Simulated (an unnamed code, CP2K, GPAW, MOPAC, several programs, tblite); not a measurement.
## Many methods on one cell: Al3BiAs2 (ordering on zincblende)

Al3BiAs2, ordered on the zincblende lattice (I-4m2) with 6 atoms a cell, relaxed with r2SCAN in the unnamed code, was computed with several methods. It is tetragonal, I-4m2 (No. 119); conventional cell a = 4.170 Å, c = 17.727 Å, 25.69 Å³ an atom. As is surrounded by 4 Al at 2.49–2.50 Å; Al is surrounded by 4 As at 2.49 Å; Al is surrounded by 2 As at 2.50 Å and 2 Bi at 2.68 Å; Bi is surrounded by 4 Al at 2.68 Å. Values at 0 K without nuclear motion; spin polarisation is off, and the phase may be a hypothetical one.

```xyz
6
Lattice="-2.0852 2.0852 8.8636 2.0852 -2.0852 8.8636 2.0852 2.0852 -8.8636" Properties=species:S:1:pos:R:3 pbc="T T T"
As    0.0000    0.0000    3.0633
Al    0.0000    2.0852    4.4318
As    0.0000    0.0000   14.6640
Al    2.0852    0.0000    7.1768
Bi    0.0000    0.0000    8.8636
Al    2.0852    0.0000    1.6868
```

Gaps and times are for a single point on this cell; volume and bulk modulus come from each method's own relaxation or energy curve at fixed shape, which is too stiff where a cell has free coordinates or axes. Times are rough, from shared hosts (Arm Neoverse V2), and each method has its own mesh and cell size. A dagger marks a closed or tiny gap in a crystal that DFT finds insulating: a failure of the method or a wrong SCF state. A double dagger marks a value from a curve with shape and coordinates held. PM7 (MOPAC): levels, charges or heat of formation failed a check of plausibility, so no values are given. A star marks a curve whose lowest point is an end point. PM6 (MOPAC), PM7 (MOPAC), GFN1-xTB (tblite), GFN2-xTB (tblite) treat a cluster of cells at its zone centre, which samples few k points: where these miss a band edge, the gap comes out too large for that reason alone. Gaps from k meshes are read at a limited set of points (mesh, symmetry points, PBE's band edges), so each method's own least gap may be somewhat smaller. xTB and the PM methods were fitted mostly to molecules, and can miss a solid's gap by electronvolts. Minimal bases can be far off for gaps. GLLB-SC's gap includes the derivative discontinuity. d marks a direct gap, i an indirect one (no mark: not told apart), a dash a value that wasn't computed or didn't pass its checks.

| method | kind | gap (eV) | own volume (Å³/atom) | bulk modulus (GPa) | atoms computed | processor time |
| --- | --- | --- | --- | --- | --- | --- |
| GFN2-xTB (tblite) | tight binding | 0.84 | 27.49‡ | 49‡ | 48 | – |
| GFN1-xTB (tblite) | tight binding | 0.00† | 28.08*‡ | – | 48 | – |
| light PBE (260 eV, its own mesh) | light plane-wave | 0.55 d | – | – | 6 | 4.1 s |
| PM6 (MOPAC) | semi-empirical | 2.35 | – | – | 48 | – |
| PM7 (MOPAC) | semi-empirical | – | – | – | 48 | – |
| PBE | semilocal | 0.60 d | 26.41 | 56‡ | 6 | 34 s |
| PBE/SZV (CP2K) | small basis | 0.96 d | 27.32‡ | 57‡ | 6 | – |
| r2SCAN | semilocal | 1.07 d | 25.69 | 63‡ | 6 | 63 s |
| PBE/DZVP (CP2K) | small basis | 0.66 d | 26.58‡ | 55‡ | 6 | – |
| GLLB-SC (GPAW) | model potential | 1.44 | – | – | 6 | – |

Against r2SCAN (1.07 eV) and with closed or daggered gaps left aside, the nearest gap at the points sampled is that of PBE/SZV (CP2K) (-0.10 eV) and the farthest that of PM6 (MOPAC) (+1.28 eV). r2SCAN is only a yardstick of convenience: semilocal gaps usually lie below measured ones, which GLLB-SC and hybrids aim to mend.

Volumes against r2SCAN's: PBE +2.8 %.

Spin-orbit coupling is left out; in compounds of Pb, Bi, Tl or Hg it can lower a gap by up to about 1 eV, split its edges or invert the bands.
